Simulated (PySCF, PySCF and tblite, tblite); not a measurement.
# C6H9Cl: conformers and averaged spectra

Aim: find the conformers of C6H9Cl (`C[C@H](CCl)C1=CC1`), weigh them, and average their properties.

Computed with tblite 0.8.0 (tight binding) and PySCF 2.14.0 (DFT, with response routines of our own); each step states its level. Atoms count from 0 throughout.

### 1 The starting structure

16 atoms, charge 0, multiplicity 1; geometry from: MMFF94s geometry.

Bonds of the start (Å): C0–C1 1.54, C0–H7 1.09, C0–H8 1.10, C0–H9 1.10, C1–C2 1.55, C1–C4 1.45, C1–H10 1.09, C2–Cl3 1.78, C2–H11 1.10, C2–H12 1.11, C4–C5 1.30, C4–C6 1.43, C5–C6 1.44, C5–H13 1.06, C6–H14 1.09, C6–H15 1.06.

### 2 GFN2-xTB relaxation, conformer 1

What the job is given:

```
{"job": {"xc": "GFN2-xTB", "basis": "xTB", "kind": "relax"}, "charge": 0, "multiplicity": 1}
C      1.104900    -1.402000    -0.334100
C      0.567900     0.044900    -0.317200
C      1.182900     0.846300     0.853200
Cl     2.931100     1.096700     0.655700
C     -0.880200     0.042400    -0.213200
C     -2.063900    -0.488100    -0.110000
C     -1.994100     0.942200    -0.301200
H      2.183000    -1.424200    -0.501700
H      0.897400    -1.920600     0.612100
H      0.622000    -1.975800    -1.135000
H      0.850800     0.515200    -1.257200
H      1.006700     0.351600     1.815000
H      0.723600     1.850700     0.915100
H     -2.664900    -1.349700     0.001900
H     -2.207000     1.563900     0.565400
H     -2.267700     1.315400    -1.260400
```

Run with:

```
> OMP_NUM_THREADS=1 python ens_run.py task.json out
```

The driver reads the study from task.json and runs its stages one after another.

The program printed:

```text
step      E/eV     max force
  0    -595.53337    3.152
  1    -595.66236    1.843
  2    -595.69670    1.740
  3    -595.72889    0.394
  4    -595.73868    0.337
  5    -595.75082    0.350
  6    -595.75546    0.237
  7    -595.75850    0.153
  8    -595.76021    0.154
  9    -595.76232    0.170
 10    -595.76403    0.153
 11    -595.76533    0.101
 12    -595.76623    0.106
 13    -595.76697    0.092
 14    -595.76756    0.069
 15    -595.76800    0.047
 16    -595.76834    0.056
 17    -595.76863    0.055
 18    -595.76890    0.045
 19    -595.76912    0.040
 20    -595.76934    0.046
 21    -595.76957    0.048
 22    -595.76984    0.049
 23    -595.77012    0.049
 24    -595.77036    0.045
 25    -595.77053    0.041
 26    -595.77066    0.034
 27    -595.77066    0.034
 28    -595.77072    0.031
 29    -595.77087    0.029
 30    -595.77093    0.023
 31    -595.77103    0.041
 32    -595.77111    0.035
 33    -595.77119    0.029
 34    -595.77126    0.026
 35    -595.77135    0.044
 36    -595.77145    0.044
 37    -595.77157    0.030
 38    -595.77169    0.037
 39    -595.77184    0.037
 40    -595.77199    0.052
 41    -595.77213    0.046
 42    -595.77225    0.028
 43    -595.77237    0.033
 44    -595.77250    0.037
 45    -595.77260    0.032
 46    -595.77268    0.028
 47    -595.77275    0.025
 48    -595.77283    0.030
 49    -595.77292    0.028
 50    -595.77300    0.023
 51    -595.77308    0.024
 52    -595.77318    0.033
 53    -595.77328    0.035
 54    -595.77336    0.022
 55    -595.77340    0.011
 56    -595.77342    0.009
 57    -595.77344    0.018
 58    -595.77348    0.023
 59    -595.77352    0.020
 60    -595.77355    0.012
 61    -595.77357    0.011
 62    -595.77358    0.009
 63    -595.77360    0.010
 64    -595.77361    0.009
 65    -595.77362    0.008
 66    -595.77363    0.008
 67    -595.77365    0.013
 68    -595.77367    0.017
 69    -595.77370    0.017
 70    -595.77375    0.014
 71    -595.77379    0.013
 72    -595.77383    0.019
 73    -595.77388    0.028
 74    -595.77397    0.035
 75    -595.77410    0.038
 76    -595.77424    0.032
 77    -595.77437    0.028
 78    -595.77449    0.029
 79    -595.77463    0.028
 80    -595.77476    0.026
 81    -595.77485    0.020
 82    -595.77491    0.019
 83    -595.77497    0.022
 84    -595.77502    0.020
 85    -595.77506    0.010
 86    -595.77508    0.010
 87    -595.77510    0.010
 88    -595.77513    0.016
 89    -595.77517    0.020
 90    -595.77522    0.023
 91    -595.77526    0.021
 92    -595.77531    0.017
 93    -595.77538    0.025
 94    -595.77546    0.025
 95    -595.77552    0.030
 96    -595.77557    0.019
 97    -595.77559    0.012
 98    -595.77561    0.009
 99    -595.77562    0.007
100    -595.77563    0.008
101    -595.77564    0.007
102    -595.77565    0.007
103    -595.77566    0.009
104    -595.77567    0.008
105    -595.77567    0.007
106    -595.77568    0.007
107    -595.77569    0.011
108    -595.77570    0.011
109    -595.77571    0.010
110    -595.77572    0.009
111    -595.77574    0.009
112    -595.77575    0.009
113    -595.77576    0.008
114    -595.77576    0.007
115    -595.77577    0.007
116    -595.77577    0.006
117    -595.77578    0.005
118    -595.77578    0.004
```

It took 0.62 s on 1 thread of Arm Neoverse V1, shared host.

Relaxing gained 0.242 eV and moved the atoms by 0.17 Å on average (rms).

GFN2-xTB relaxation, conformer 2:

What the job is given:

```
{"job": {"xc": "GFN2-xTB", "basis": "xTB", "kind": "relax"}, "charge": 0, "multiplicity": 1}
C     -1.244700    -0.889900    -0.675100
C     -0.539400    -0.025900     0.362600
C     -1.051500     1.408200     0.399100
Cl    -2.760200     1.508500     0.926100
C      0.897300    -0.043900     0.130400
C      2.056000     0.476700    -0.135900
C      2.007400    -0.945000     0.064500
H     -0.837600    -1.899000    -0.696500
H     -2.316400    -0.980900    -0.451700
H     -1.157000    -0.461200    -1.674400
H     -0.710600    -0.483200     1.356300
H     -1.011300     1.871900    -0.593900
H     -0.486800     2.032400     1.099500
H      2.669400     1.326900    -0.333100
H      2.382900    -1.317100     1.007200
H      2.094800    -1.569400    -0.796400
```

The program printed:

```text
step      E/eV     max force
  0    -595.52747    3.346
  1    -595.63857    2.643
  2    -595.69639    1.484
  3    -595.72686    0.421
  4    -595.73694    0.364
  5    -595.74972    0.279
  6    -595.75383    0.202
  7    -595.75677    0.109
  8    -595.75801    0.123
  9    -595.75992    0.153
 10    -595.76195    0.133
 11    -595.76375    0.084
 12    -595.76472    0.066
 13    -595.76529    0.058
 14    -595.76578    0.058
 15    -595.76629    0.055
 16    -595.76674    0.048
 17    -595.76705    0.041
 18    -595.76727    0.038
 19    -595.76727    0.038
 20    -595.76737    0.034
 21    -595.76761    0.059
 22    -595.76773    0.030
 23    -595.76789    0.068
 24    -595.76808    0.079
 25    -595.76820    0.052
 26    -595.76833    0.044
 27    -595.76850    0.075
 28    -595.76867    0.068
 29    -595.76879    0.035
 30    -595.76889    0.028
 31    -595.76899    0.052
 32    -595.76912    0.063
 33    -595.76924    0.041
 34    -595.76935    0.033
 35    -595.76948    0.049
 36    -595.76965    0.078
 37    -595.76983    0.071
 38    -595.76995    0.031
 39    -595.77002    0.025
 40    -595.77008    0.033
 41    -595.77013    0.035
 42    -595.77017    0.017
 43    -595.77022    0.019
 44    -595.77028    0.032
 45    -595.77034    0.041
 46    -595.77039    0.031
 47    -595.77042    0.011
 48    -595.77045    0.022
 49    -595.77048    0.032
 50    -595.77051    0.030
 51    -595.77054    0.016
 52    -595.77056    0.010
 53    -595.77057    0.012
 54    -595.77058    0.011
 55    -595.77059    0.008
 56    -595.77060    0.009
 57    -595.77061    0.011
 58    -595.77062    0.009
 59    -595.77062    0.007
 60    -595.77063    0.007
 61    -595.77063    0.011
 62    -595.77064    0.010
 63    -595.77064    0.006
 64    -595.77065    0.007
 65    -595.77066    0.014
 66    -595.77067    0.015
 67    -595.77068    0.009
 68    -595.77069    0.007
 69    -595.77070    0.009
 70    -595.77071    0.010
 71    -595.77071    0.007
 72    -595.77072    0.006
 73    -595.77073    0.008
 74    -595.77073    0.011
 75    -595.77074    0.008
 76    -595.77074    0.005
 77    -595.77075    0.006
 78    -595.77075    0.010
 79    -595.77075    0.010
 80    -595.77076    0.007
 81    -595.77077    0.007
 82    -595.77077    0.013
 83    -595.77079    0.019
 84    -595.77080    0.017
 85    -595.77081    0.008
 86    -595.77082    0.008
 87    -595.77084    0.018
 88    -595.77085    0.019
 89    -595.77086    0.018
 90    -595.77087    0.006
 91    -595.77088    0.008
 92    -595.77088    0.015
 93    -595.77089    0.014
 94    -595.77090    0.008
 95    -595.77090    0.005
 96    -595.77091    0.007
 97    -595.77091    0.011
 98    -595.77092    0.010
 99    -595.77093    0.008
100    -595.77094    0.007
101    -595.77095    0.011
102    -595.77096    0.019
103    -595.77099    0.022
104    -595.77102    0.018
105    -595.77105    0.015
106    -595.77106    0.013
107    -595.77108    0.014
108    -595.77110    0.014
109    -595.77111    0.007
110    -595.77112    0.004
```

It took 0.58 s on 1 thread of Arm Neoverse V1, shared host.

Relaxing gained 0.244 eV and moved the atoms by 0.10 Å on average (rms).

### 3 GFN2-xTB relaxation, conformer 3

What the job is given:

```
{"job": {"xc": "GFN2-xTB", "basis": "xTB", "kind": "relax"}, "charge": 0, "multiplicity": 1}
C      1.030700    -0.932200    -1.005600
C      0.697100     0.219800    -0.049000
C      0.943400    -0.181900     1.429000
Cl     2.653100    -0.493600     1.764500
C     -0.671600     0.653600    -0.221000
C     -1.602300     1.515800    -0.524200
C     -2.020100     0.186800    -0.175100
H      2.088100    -1.195900    -0.961500
H      0.441800    -1.829700    -0.770900
H      0.796000    -0.645600    -2.035500
H      1.359500     1.055400    -0.286100
H      0.368600    -1.083100     1.694800
H      0.618800     0.626600     2.112500
H     -1.875300     2.494600    -0.822500
H     -2.366300    -0.437800    -0.976000
H     -2.469300     0.056000     0.815100
```

The program printed:

```text
step      E/eV     max force
  0    -595.49084    3.802
  1    -595.64230    1.947
  2    -595.67616    1.920
  3    -595.71322    0.445
  4    -595.72716    0.372
  5    -595.74422    0.424
  6    -595.75008    0.283
  7    -595.75391    0.174
  8    -595.75555    0.126
  9    -595.75717    0.133
 10    -595.75824    0.089
 11    -595.75897    0.078
 12    -595.75944    0.073
 13    -595.75985    0.061
 14    -595.76025    0.059
 15    -595.76062    0.058
 16    -595.76093    0.053
 17    -595.76119    0.050
 18    -595.76141    0.043
 19    -595.76161    0.043
 20    -595.76179    0.048
 21    -595.76198    0.044
 22    -595.76219    0.048
 23    -595.76243    0.051
 24    -595.76268    0.052
 25    -595.76290    0.047
 26    -595.76309    0.044
 27    -595.76329    0.059
 28    -595.76351    0.052
 29    -595.76369    0.032
 30    -595.76369    0.032
 31    -595.76375    0.031
 32    -595.76382    0.033
 33    -595.76386    0.020
 34    -595.76392    0.032
 35    -595.76397    0.034
 36    -595.76403    0.023
 37    -595.76408    0.021
 38    -595.76415    0.029
 39    -595.76421    0.032
 40    -595.76427    0.024
 41    -595.76432    0.016
 42    -595.76436    0.026
 43    -595.76440    0.028
 44    -595.76445    0.019
 45    -595.76449    0.018
 46    -595.76454    0.019
 47    -595.76457    0.022
 48    -595.76460    0.014
 49    -595.76462    0.012
 50    -595.76465    0.017
 51    -595.76469    0.028
 52    -595.76474    0.030
 53    -595.76478    0.023
 54    -595.76483    0.022
 55    -595.76488    0.026
 56    -595.76493    0.020
 57    -595.76496    0.019
 58    -595.76499    0.016
 59    -595.76502    0.014
 60    -595.76503    0.012
 61    -595.76505    0.009
 62    -595.76506    0.008
 63    -595.76507    0.007
 64    -595.76507    0.006
 65    -595.76507    0.007
 66    -595.76508    0.006
 67    -595.76508    0.006
 68    -595.76508    0.005
 69    -595.76509    0.006
 70    -595.76509    0.007
 71    -595.76510    0.008
 72    -595.76510    0.008
 73    -595.76511    0.008
 74    -595.76512    0.010
 75    -595.76513    0.010
 76    -595.76514    0.011
 77    -595.76515    0.008
 78    -595.76516    0.005
 79    -595.76516    0.010
 80    -595.76517    0.014
 81    -595.76518    0.012
 82    -595.76519    0.007
 83    -595.76520    0.006
 84    -595.76521    0.011
 85    -595.76522    0.014
 86    -595.76523    0.010
 87    -595.76523    0.007
 88    -595.76524    0.008
 89    -595.76525    0.016
 90    -595.76527    0.019
 91    -595.76529    0.015
 92    -595.76531    0.015
 93    -595.76533    0.015
 94    -595.76536    0.024
 95    -595.76542    0.035
 96    -595.76550    0.034
 97    -595.76557    0.022
 98    -595.76563    0.017
 99    -595.76567    0.021
100    -595.76570    0.014
101    -595.76572    0.015
102    -595.76573    0.012
103    -595.76574    0.013
104    -595.76575    0.006
105    -595.76575    0.005
106    -595.76576    0.004
107    -595.76576    0.004
108    -595.76576    0.005
109    -595.76577    0.006
110    -595.76577    0.007
111    -595.76577    0.006
112    -595.76578    0.006
113    -595.76579    0.007
114    -595.76580    0.007
115    -595.76581    0.007
116    -595.76582    0.007
117    -595.76583    0.009
118    -595.76584    0.009
119    -595.76585    0.007
120    -595.76586    0.006
121    -595.76587    0.007
122    -595.76588    0.010
123    -595.76589    0.009
124    -595.76590    0.006
125    -595.76590    0.004
126    -595.76590    0.004
```

Wall time 0.66 s (1 thread of Arm Neoverse V1, shared host).

The energy fell by 0.275 eV, and the atoms moved 0.13 Å (root mean square).

GFN2-xTB relaxation, conformer 4:

What the job is given:

```
{"job": {"xc": "GFN2-xTB", "basis": "xTB", "kind": "relax"}, "charge": 0, "multiplicity": 1}
C     -0.869700    -1.260600    -0.767200
C     -0.553900    -0.220500     0.305700
C     -1.547800     0.928200     0.245800
Cl    -1.433300     2.030100     1.642300
C      0.826600     0.216100     0.174000
C      1.775600     1.078500    -0.028900
C      2.168900    -0.279400     0.234800
H     -0.191100    -2.110500    -0.712300
H     -1.892200    -1.643100    -0.638600
H     -0.808000    -0.827300    -1.766900
H     -0.657400    -0.722400     1.287400
H     -2.587100     0.547700     0.238000
H     -1.420700     1.539400    -0.648800
H      2.092300     2.078000    -0.211400
H      2.562700    -0.486700     1.220800
H      2.527400    -0.858400    -0.585900
```

The program printed:

```text
step      E/eV     max force
  0    -595.52069    3.248
  1    -595.63823    2.428
  2    -595.68884    1.601
  3    -595.72142    0.424
  4    -595.73244    0.368
  5    -595.74580    0.302
  6    -595.75001    0.198
  7    -595.75251    0.106
  8    -595.75352    0.106
  9    -595.75497    0.133
 10    -595.75636    0.126
 11    -595.75755    0.085
 12    -595.75831    0.080
 13    -595.75889    0.072
 14    -595.75944    0.062
 15    -595.76000    0.053
 16    -595.76053    0.061
 17    -595.76098    0.066
 18    -595.76136    0.060
 19    -595.76173    0.061
 20    -595.76213    0.055
 21    -595.76256    0.060
 22    -595.76298    0.058
 23    -595.76335    0.049
 24    -595.76366    0.046
 25    -595.76394    0.048
 26    -595.76420    0.047
 27    -595.76441    0.046
 28    -595.76455    0.040
 29    -595.76463    0.021
 30    -595.76463    0.021
 31    -595.76466    0.017
 32    -595.76470    0.026
 33    -595.76472    0.015
 34    -595.76475    0.025
 35    -595.76478    0.030
 36    -595.76481    0.020
 37    -595.76484    0.017
 38    -595.76487    0.021
 39    -595.76490    0.023
 40    -595.76493    0.019
 41    -595.76497    0.019
 42    -595.76500    0.023
 43    -595.76505    0.024
 44    -595.76509    0.021
 45    -595.76513    0.018
 46    -595.76517    0.022
 47    -595.76520    0.024
 48    -595.76523    0.014
 49    -595.76524    0.009
 50    -595.76525    0.012
 51    -595.76526    0.013
 52    -595.76527    0.009
 53    -595.76528    0.008
 54    -595.76529    0.009
 55    -595.76530    0.011
 56    -595.76531    0.010
 57    -595.76532    0.009
 58    -595.76533    0.007
 59    -595.76534    0.010
 60    -595.76534    0.008
 61    -595.76535    0.006
 62    -595.76536    0.006
 63    -595.76536    0.006
 64    -595.76537    0.006
 65    -595.76537    0.005
 66    -595.76538    0.005
 67    -595.76538    0.006
 68    -595.76538    0.006
 69    -595.76539    0.004
 70    -595.76539    0.004
```

Wall time 0.38 s (1 thread of Arm Neoverse V1, shared host).

Gain 0.245 eV; displacement 0.07 Å root mean square.

(Part 1 of 4 ends here.)
